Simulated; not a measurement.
# AlH3BrN: a reaction over two bond lengths

Method: RHF/def2-SVP; program: unnamed code.

### 1 Reference: AlH3BrN by itself

Contents of input.yaml:

```yaml
crystal:
  periodic: [false, false, false]
  atoms:
    - { symbol: Al, position_ang: [-0.861492, 0.442215, -0.031027] }
    - { symbol: Br, position_ang: [1.666618, 1.64257, 0.239831] }
    - { symbol: "N", position_ang: [0.081659, -1.005467, -0.066206] }
    - { symbol: H, position_ang: [1.199565, -0.291322, 0.066564] }
    - { symbol: H, position_ang: [-2.227727, 1.232147, -0.074388] }
    - { symbol: H, position_ang: [0.141377, -2.020243, -0.134874] }
basis:
  gaussian: { orbitals: def2-SVP }
hamiltonian:
  xc: hf
output:
  forces: true
relax:
  f_tol: 0.02
  max_steps: 120
  constraints: [{ distance: [1, 3] }, { distance: [0, 1] }, { distance: [2, 3] }]
  escape_saddle: false
```

The run is started by

```sh
$ dft run input.yaml --threads 1 --pin off --max-ram 2560MiB --backend cpu --events-out ev --progress --plain --runs-dir out
```

What time and memory should one allow on 1 thread of Arm Neoverse V1, shared host?

About 8.2 s, with a peak of 0.15 GiB.
